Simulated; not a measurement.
# Cu3Sb: the cost of one run

Program: an electronic-structure code. Level of theory: DFT PBE, scalar-relativistic, plane waves, PAW. These are calculated values, not measurements.

2 further runs of the same task are left out: 1 that didn't finish, 1 set aside as unsound or not needed.

**1. Starting point**

Symmetry: Fm-3m, No. 225, cubic system. Conventional cell: a = 6.250 Å, b = 6.250 Å, c = 6.250 Å, α = 90.00°, β = 90.00°, γ = 90.00°. Cu (site symmetry m-3m) has 8 Cu at 2.71 Å as nearest neighbours. Around Cu (site symmetry -43m) lie 4 Cu at 2.71 Å and 4 Sb at 2.71 Å. Sb (site symmetry m-3m) has 8 Cu at 2.71 Å as nearest neighbours.

Coordinates:

```cif
data_structure
_symmetry_space_group_name_H-M 'Fm-3m'
_symmetry_Int_Tables_number 225
_cell_length_a 6.2498
_cell_length_b 6.2498
_cell_length_c 6.2498
_cell_angle_alpha 90.000
_cell_angle_beta 90.000
_cell_angle_gamma 90.000
_cell_volume 244.12
loop_
_atom_site_label
_atom_site_type_symbol
_atom_site_symmetry_multiplicity
_atom_site_Wyckoff_symbol
_atom_site_fract_x
_atom_site_fract_y
_atom_site_fract_z
_atom_site_occupancy
Cu1 Cu 4 b 0.00000 0.00000 0.50000 1
Cu2 Cu 8 c 0.75000 0.75000 0.25000 1
Sb1 Sb 4 a 0.00000 0.00000 0.00000 1
```

It goes back to an entry of the Materials Project, which need not be the stable form.

It is built from the cell relaxed beforehand with the same method (15.26 Å³/atom).

**2. The perfect supercell on the trajectory's mesh**

Contents of input.yaml:

```yaml
crystal:
  lattice:
    - [-3.1249113172, 3.1249113172, -6.2498226344]
    - [3.1249113172, 6.2498226344, -3.1249113172]
    - [3.1249113172, -3.1249113172, -6.2498226344]
  atoms:
    - { symbol: Cu, position: [0.25, 0.0, 0.25] }
    - { symbol: Cu, position: [0.9166666667, 0.6666666667, 0.25] }
    - { symbol: Cu, position: [0.5833333333, 0.3333333333, 0.25] }
    - { symbol: Cu, position: [0.0833333333, 0.3333333333, 0.75] }
    - { symbol: Cu, position: [0.75, 0.0, 0.75] }
    - { symbol: Cu, position: [0.4166666667, 0.6666666667, 0.75] }
    - { symbol: Cu, position: [0.5416666667, 0.6666666667, 0.375] }
    - { symbol: Cu, position: [0.2083333333, 0.3333333333, 0.375] }
    - { symbol: Cu, position: [0.875, 1.0, 0.375] }
    - { symbol: Cu, position: [0.375, 1.0, 0.875] }
    - { symbol: Cu, position: [0.0416666667, 0.6666666667, 0.875] }
    - { symbol: Cu, position: [0.7083333333, 0.3333333333, 0.875] }
    - { symbol: Cu, position: [0.9583333333, 0.3333333333, 0.125] }
    - { symbol: Cu, position: [0.625, 0.0, 0.125] }
    - { symbol: Cu, position: [0.2916666667, 0.6666666667, 0.125] }
    - { symbol: Cu, position: [0.7916666667, 0.6666666667, 0.625] }
    - { symbol: Cu, position: [0.4583333333, 0.3333333333, 0.625] }
    - { symbol: Cu, position: [0.125, 0.0, 0.625] }
    - { symbol: Sb, position: [0.3333333333, 0.3333333333, 0.0] }
    - { symbol: Sb, position: [0.0, 0.0, 0.0] }
    - { symbol: Sb, position: [0.6666666667, 0.6666666667, 0.0] }
    - { symbol: Sb, position: [0.1666666667, 0.6666666667, 0.5] }
    - { symbol: Sb, position: [0.8333333333, 0.3333333333, 0.5] }
    - { symbol: Sb, position: [0.5, 0.0, 0.5] }
  symmetry: { detect: false }
basis:
  ecutwfc: 420
kpoints:
  mp_grid: { grid: [4, 4, 2], shift: [0.5, 0.5, 0.5] }
hamiltonian:
  xc: pbe
scf:
  occupations: { method: gaussian, width: 0.1 }
output:
  forces: true
  stress: true
  eigenvalues: true
```

On the command line:

```console
> dft run input.yaml --threads 4 --pin off --max-ram 9216MiB --backend cpu --events-out ev --progress --plain --runs-dir out
```

Q: Estimate wall time and peak memory on 4 threads of AMD EPYC 9R45 (Zen 5), shared host.

About 16 s, with a peak of 2.6 GiB.
